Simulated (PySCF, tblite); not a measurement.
**C₇H₅F₃P₂: geometry, infrared bands and NMR shifts**

What infrared bands and NMR shifts should C₇H₅F₃P₂ (`C=Cc1ccpc(C(F)(F)F)p1`) show?

Computed with tblite 0.8.0 and PySCF 2.14.0, with density-fitted response routines of our own, on a single molecule in the gas phase. Atoms count from 0, in the outputs and in this text.

### 1 The molecule as given

17 atoms, charge 0, multiplicity 1; geometry from: force field or distance geometry start.

Bonds of the start (Å): C0–C1 1.33, C1–C2 1.48, C2–C3 1.41, C3–C4 1.40, C4–P5 1.83, P5–C6 1.85, C6–C7 1.51, C7–F8 1.36, C7–F9 1.37, C7–F10 1.37, C6–P11 1.85, P11–C2 1.84, C0–H12 1.10, C0–H13 1.09, C1–H14 1.10, C3–H15 1.10, C4–H16 1.09.

### 2 Relaxing the molecule with GFN2-xTB

The job: settings as JSON, then the geometry in Å.

```
{"job": {"kind": "relax", "xc": "GFN2-xTB", "basis": "xTB"}, "charge": 0, "multiplicity": 1}
C     -3.332000     0.461300     0.137200
C     -2.107300     0.719500     0.575400
C     -0.861200     0.305800    -0.098600
C     -0.750500    -0.912600    -0.800100
C      0.349700    -1.463200    -1.475500
P      1.954600    -0.610900    -1.708100
C      1.903800     0.357500    -0.127100
C      3.061700     0.387900     0.841300
F      4.013500     1.295100     0.501500
F      2.682400     0.686700     2.120200
F      3.706000    -0.813400     0.932600
P      0.491700     1.549500    -0.003600
H     -4.209200     0.812900     0.708200
H     -3.532000    -0.061700    -0.793800
H     -1.984900     1.287700     1.510300
H     -1.635000    -1.568400    -0.763600
H      0.241600    -2.421800    -1.972300
```

Launch:

```bash
OMP_NUM_THREADS=1 python probes_run.py task.json out
```

One launch serves the whole session: the jobs run in the order shown.

What it wrote:

```text
step      E/eV     max force
  0    -996.87207    3.157
  1    -997.27605    2.328
  2    -997.72784    1.981
  3    -997.91433    1.627
  4    -998.15305    1.060
  5    -998.23079    0.787
  6    -998.32693    0.553
  7    -998.34931    0.491
  8    -998.38238    0.431
  9    -998.39757    0.377
 10    -998.42089    0.434
 11    -998.44826    0.578
 12    -998.48799    0.608
 13    -998.52443    0.511
 14    -998.55702    0.546
 15    -998.59780    0.574
 16    -998.63986    0.651
 17    -998.67798    0.587
 18    -998.71293    0.439
 19    -998.74520    0.332
 20    -998.76677    0.289
 21    -998.77566    0.209
 22    -998.77998    0.231
 23    -998.78687    0.210
 24    -998.79694    0.206
 25    -998.80350    0.193
 26    -998.80733    0.178
 27    -998.81020    0.130
 28    -998.81304    0.109
 29    -998.81577    0.115
 30    -998.81787    0.099
 31    -998.81953    0.086
 32    -998.82081    0.062
 33    -998.82161    0.075
 34    -998.82203    0.047
 35    -998.82226    0.026
 36    -998.82244    0.036
 37    -998.82264    0.039
 38    -998.82283    0.030
 39    -998.82299    0.033
 40    -998.82311    0.024
 41    -998.82323    0.025
 42    -998.82334    0.023
 43    -998.82343    0.024
 44    -998.82350    0.018
 45    -998.82355    0.013
 46    -998.82358    0.016
 47    -998.82361    0.018
 48    -998.82364    0.016
 49    -998.82366    0.012
 50    -998.82369    0.014
 51    -998.82371    0.011
 52    -998.82372    0.013
 53    -998.82374    0.013
 54    -998.82376    0.009
```

Along the way: (not every step is listed)

```
step  energy from step 0 (eV)  largest force (eV/Å)
   0                   0.0000                3.1573
   1                  -0.4040                2.3278
   2                  -0.8558                1.9812
   3                  -1.0423                1.6269
   4                  -1.2810                1.0597
   5                  -1.3587                0.7875
   6                  -1.4549                0.5535
   7                  -1.4772                0.4907
   8                  -1.5103                0.4308
  12                  -1.6159                0.6082
  16                  -1.7678                0.6508
  20                  -1.8947                0.2886
  24                  -1.9249                0.2062
  28                  -1.9410                0.1093
  32                  -1.9487                0.0616
  36                  -1.9504                0.0357
  40                  -1.9510                0.0239
  44                  -1.9514                0.0182
  48                  -1.9516                0.0157
  49                  -1.9516                0.0117
  50                  -1.9516                0.0142
  51                  -1.9516                0.0107
  52                  -1.9516                0.0128
  53                  -1.9517                0.0131
  54                  -1.9517                0.0088
```

Close pairs (by a distance rule), those that changed most:

```
  bond  before (Å)  after (Å)  change (Å)
C6–P11       1.852      1.738      -0.114
 P5–C6       1.855      1.741      -0.113
 C4–P5       1.832      1.736      -0.096
C2–P11       1.840      1.757      -0.083
C0–H12       1.104      1.076      -0.028
 C3–C4       1.403      1.376      -0.027
 C7–F9       1.367      1.344      -0.023
C7–F10       1.366      1.345      -0.021
```

The end geometry stands in the next job.

### 3 Harmonic vibrations with GFN2-xTB

The job: settings as JSON, then the geometry in Å.

```
{"job": {"kind": "ir", "xc": "GFN2-xTB", "basis": "xTB"}, "charge": 0, "multiplicity": 1}
C     -3.366220     0.439341     0.074345
C     -2.149592     0.718233     0.533508
C     -0.877654     0.165596     0.085407
C     -0.819245    -0.814452    -0.902576
C      0.300866    -1.416150    -1.429676
P      1.974148    -1.165067    -1.040655
C      1.847365     0.044143     0.206161
C      3.169977     0.479631     0.746484
F      3.744026     1.447307     0.002078
F      3.083476     0.976528     1.992714
F      4.064349    -0.523537     0.793754
P      0.496320     0.865732     0.927610
H     -4.236022     0.919632     0.487424
H     -3.554106    -0.262336    -0.720214
H     -2.054510     1.444478     1.334075
H     -1.767899    -1.146437    -1.306191
H      0.137724    -2.160612    -2.200362
```

What it wrote:

```text
mode    cm-1     km/mol
  1       8.6      0.14
  2      13.6      0.04
  3      79.5      0.02
  4     116.1      0.04
  5     120.5      1.04
  6     190.4      0.36
  7     221.1      0.03
  8     240.2      6.50
  9     294.3      0.43
 10     319.3      0.79
 11     346.3      3.38
 12     415.3      6.32
 13     440.3      0.36
 14     459.6      1.66
 15     495.9     14.52
 16     507.6     16.71
 17     557.2      6.07
 18     650.4      5.42
 19     651.1     11.66
 20     664.8      3.86
 21     716.2      0.66
 22     782.9      9.99
 23     821.9      3.82
 24     885.3     12.81
 25     903.3      2.31
 26     936.1     59.60
 27    1001.0      9.17
 28    1010.8     48.42
 29    1012.0    299.17
 30    1022.3     17.99
 31    1073.7     97.81
 32    1116.6     40.11
 33    1199.5    332.42
 34    1225.6      1.01
 35    1279.0      4.64
 36    1327.4      5.78
 37    1409.3      2.40
 38    1416.2      0.19
 39    1476.0     16.90
 40    1652.1      2.69
 41    3023.9     16.08
 42    3033.6      4.79
 43    3046.5     17.95
 44    3112.0     14.50
 45    3134.5     25.12
```

The strongest bands and the atoms that carry them (share of the mass-weighted mode):

```
cm⁻¹  km/mol                               atoms
 936    59.6  C6 47 %, F8 13 %, C7 12 %, F9 11 %
1011    48.4          C6 23 %, C7 18 %, H12 12 %
1012   299.2                    C7 73 %, F8 15 %
1022    18.0         C7 20 %, H12 17 %, H13 13 %
1074    97.8           C7 31 %, C6 21 %, C2 13 %
1117    40.1                    C2 32 %, C6 25 %
1200   332.4                    C7 61 %, C6 32 %
3134    25.1                  H12 64 %, H13 26 %
```

### 4 Shielding tensors: PBE0/pcSseg-1

Settings changed since step 3:

```diff
@@ -1,2 +1,2 @@
-{"job": {"kind": "ir", "xc": "GFN2-xTB", "basis": "xTB"}, "charge": 0, "multiplicity": 1}
+{"job": {"kind": "nmr", "xc": "PBE0", "basis": "pcSseg-1"}, "charge": 0, "multiplicity": 1}
 C     -3.366220     0.439341     0.074345
```

With the program's defaults for keys left out, this is: GIAO PBE0/pcSseg-1 NMR shielding, non-relativistic, gas phase.

What it wrote:

```text
coarse grid: 17208 points
cycle   1  E = -1250.7666690599  dE =  2.115e+00  |g| = 9.170e-01  |ddm| = 4.453e+00
cycle   2  E = -1250.5893892724  dE =  1.773e-01  |g| = 1.386e+00  |ddm| = 1.328e+00
cycle   3  E = -1250.9087808176  dE = -3.194e-01  |g| = 1.666e-01  |ddm| = 9.568e-01
cycle   4  E = -1250.9149981848  dE = -6.217e-03  |g| = 9.429e-02  |ddm| = 2.891e-01
cycle   5  E = -1250.9175703347  dE = -2.572e-03  |g| = 1.488e-02  |ddm| = 9.422e-02
cycle   6  E = -1250.9176108206  dE = -4.049e-05  |g| = 7.170e-03  |ddm| = 2.111e-02
cycle   7  E = -1250.9176237186  dE = -1.290e-05  |g| = 2.161e-03  |ddm| = 9.123e-03
cycle   8  E = -1250.9176248983  dE = -1.180e-06  |g| = 5.037e-04  |ddm| = 2.524e-03
final grid: 163984 points
cycle   9  E = -1251.0091417399  dE = -4.482e-05  |g| = 1.028e-02  |ddm| = 3.983e-02
cycle  10  E = -1251.0090971720  dE =  4.457e-05  |g| = 1.646e-02  |ddm| = 2.649e-02
cycle  11  E = -1251.0091690565  dE = -7.188e-05  |g| = 1.508e-03  |ddm| = 1.893e-02
cycle  12  E = -1251.0091696013  dE = -5.448e-07  |g| = 6.574e-04  |ddm| = 2.426e-03
cycle  13  E = -1251.0091697041  dE = -1.028e-07  |g| = 2.534e-04  |ddm| = 8.054e-04
cycle  14  E = -1251.0091697203  dE = -1.615e-08  |g| = 6.279e-05  |ddm| = 2.926e-04
cycle  15  E = -1251.0091697213  dE = -1.038e-09  |g| = 1.522e-05  |ddm| = 8.197e-05
cycle  16  E = -1251.0091697213  dE = -5.230e-11  |g| = 6.028e-06  |ddm| = 2.363e-05
converged SCF energy = -1251.0091697213

GIAO shielding tensors (ppm)
atom      isotropic    diamagn.    paramagn.     s11        s22        s33       span
  0 C       67.414     255.081    -187.667    -40.968     67.515    175.696    216.664
  1 C       39.806     250.725    -210.919    -74.685     51.207    142.896    217.581
  2 C       12.893     266.282    -253.389   -132.016    -10.527    181.221    313.237
  3 C       54.265     254.048    -199.783    -53.450     30.312    185.933    239.384
  4 C       24.438     262.989    -238.551   -130.468     25.540    178.241    308.710
  5 P       48.974     967.662    -918.688   -303.602    -80.580    531.104    834.706
  6 C      -17.810     270.807    -288.618   -218.938      7.530    157.977    376.915
  7 C       50.111     243.302    -193.191     44.482     46.501     59.348     14.866
  8 F      216.701     471.391    -254.690    129.491    211.115    309.497    180.006
  9 F      247.773     474.347    -226.575    184.446    224.534    334.337    149.891
 10 F      238.580     470.341    -231.761    178.918    207.623    329.198    150.280
 11 P       40.221     970.003    -929.783   -296.042    -68.757    485.461    781.503
 12 H       25.806      27.126      -1.320     24.012     24.133     29.272      5.261
 13 H       25.030      32.362      -7.332     22.353     23.462     29.275      6.922
 14 H       24.141      31.154      -7.013     21.000     22.233     29.189      8.190
 15 H       22.755      33.917     -11.161     16.806     23.236     28.224     11.418
 16 H       22.263      30.397      -8.133     19.531     20.384     26.875      7.344
```

Wall time 4 min (1 thread, shared host).

Shifts follow as δ = σ(reference) − σ, with reference shieldings (ppm) from runs at the same level and on the same kind of geometry: ¹H TMS 31.72, ¹³C TMS 186.9, ¹⁹F CFCl3 170.9, ³¹P H3PO4 318.4. The references are single molecules in the gas phase. Atoms listed in one row are averaged.

```
      atoms                                     environment  σ (ppm)  δ (ppm)  δ scaled to CDCl3
         C6                     substituted aromatic carbon    -17.8    204.7              197.9
         C2                     substituted aromatic carbon     12.9    174.0              167.9
         C4                                     aromatic CH     24.4    162.5              156.7
         C1                                       alkene CH     39.8    147.1              141.7
         C7                                      CF3 carbon     50.1    136.8              131.6
         C3                                     aromatic CH     54.3    132.7              127.6
         C0                            terminal =CH2 carbon     67.4    119.5              114.7
        H16                      hydrogen on an aromatic CH    22.26     9.45               9.02
        H15                      hydrogen on an aromatic CH    22.76     8.96               8.55
        H14                        hydrogen on an alkene CH    24.14     7.58               7.25
        H13              hydrogen on a terminal =CH2 carbon    25.03     6.69               6.41
        H12              hydrogen on a terminal =CH2 carbon    25.81     5.91               5.68
        P11  phosphorus bonded to 2 C, in a 6-membered ring     40.2    278.2                  –
         P5  phosphorus bonded to 2 C, in a 6-membered ring     49.0    269.4                  –
F8, F9, F10                         fluorine of a CF3 group    234.4    -63.4                  –
```


The run also stored atomic charges by several schemes (e):

```
      atoms  Mulliken    IAO  Hirshfeld  ESP fit
         C0     -0.10  -0.30      -0.08    -0.36
         C1     -0.13  -0.14      -0.05    -0.29
         C2     -0.47  -0.20      -0.05     0.50
         C3     -0.02  -0.10      -0.03    -0.54
         C4     -0.36  -0.37      -0.10     0.09
         P5      0.59   0.45       0.13    -0.13
         C6     -0.89  -0.53      -0.16     0.07
         C7      0.92   0.80       0.24     0.55
F8, F9, F10     -0.27  -0.28      -0.10    -0.19
        P11      0.64   0.44       0.13    -0.22
```

Mayer bond orders: C0–C1 1.93, C1–C2 1.12, C2–C3 1.37, C3–C4 1.52, C4–P5 1.28, P5–C6 1.26, C6–C7 1.00, C7–F8 1.00, C7–F9 1.00, C7–F10 1.00, C6–P11 1.28, P11–C2 1.24.

Ring of atoms C2, C3, C4, P5, C6, P11: NICS(0) -6.1, NICS(1) -9.5, NICS(1)zz -22.2 ppm.

Orbitals, density, ELF and potential are computed afterwards from the orbital file.

Frontier orbitals at PBE0/pcSseg-1, with the share of their density that lies nearest to each atom:

```
orbital  energy (eV)                     lies on
   HOMO        -7.15  C0 20 %; P5 19 %; P11 15 %
   LUMO        -2.80   P5 33 %; C2 16 %; C0 10 %
```

ELF in a plane through or near 14 of the atoms.

Ten even steps from '0' (0.00) to '9' (1.00):
```
0000000000000000000000000000
0000000000000000000000000000
0000000000000000000000000000
0000000000000000000000000000
0000000000057620054000000000
0000026651099970799600210000
0000037871198970799507992000
0000004630226441364549997000
0000002466662085824825994000
0001345195286688274625410000
0002674255262158710399930000
0000452037751142363099950000
0000000361828582599406500000
0000004991558825599800000000
0000006999745894036200000000
0000001587304999100000000000
0000000011001997000000000000
0000000000000010000000000000
0000000000000000000000000000
0000000000000000000000000000
```
The map spans 13.5 Å across and 11.3 Å up, centred on the molecule. Atoms in the plane (x, y in Å): C0 (3.3, 0.6), C1 (2.1, 1.1), C2 (0.9, 0.3), C3 (0.9, -1.1), C4 (-0.2, -2.0), P5 (-1.9, -1.7), C6 (-1.9, 0.1), C7 (-3.2, 0.7), P11 (-0.6, 1.2), H12 (4.2, 1.3), H13 (3.6, -0.4), H14 (1.9, 2.1), H15 (1.9, -1.6), H16 (0.1, -3.1).

On the surface of density 0.002 e/bohr³ the electrostatic potential runs from -0.74 V near F8 to 1.43 V near H15.

### 5 Summary of results

```
                                 quantity                                                value
strongest single infrared mode (GFN2-xTB)                                1200 cm⁻¹, 332 km/mol
             zero-point energy (GFN2-xTB)                                        63.5 kcal/mol
   ¹³C shifts against TMS (PBE0/pcSseg-1)  204.7, 174.0, 162.5, 147.1, 136.8, 132.7, 119.5 ppm
    ¹H shifts against TMS (PBE0/pcSseg-1)                     9.45, 8.96, 7.58, 6.69, 5.91 ppm
 ³¹P shifts against H3PO4 (PBE0/pcSseg-1)                                     278.2, 269.4 ppm
 ¹⁹F shifts against CFCl3 (PBE0/pcSseg-1)                                            -63.4 ppm
    surface potential, least and greatest                                   -0.74 V and 1.43 V
```

Over 54 steps the energy fell by 1.952 eV; of the bonded pairs, C6–P11 (with another pair as far) changed most, 1.852 to 1.738 Å. All 45 modes are real, so the xTB geometry is a minimum. The strongest single mode, at 1200 cm⁻¹, moves mainly C7 and C6. Unscaled tight-binding wavenumbers are off by several per cent, some by more. Its intensities can rank the bands wrongly. At PBE0/pcSseg-1: The largest span, 835 ppm, is at P5, where the paramagnetic term is -919 ppm. NICS(1)zz of -22 ppm above the planar ring from C2 marks a diatropic (aromatic) ring current. At PBE0/pcSseg-1, counted by nearest atom on the grid, the HOMO lies on C0 20 %; P5 19 %, the LUMO on P5 33 %; C2 16 %.
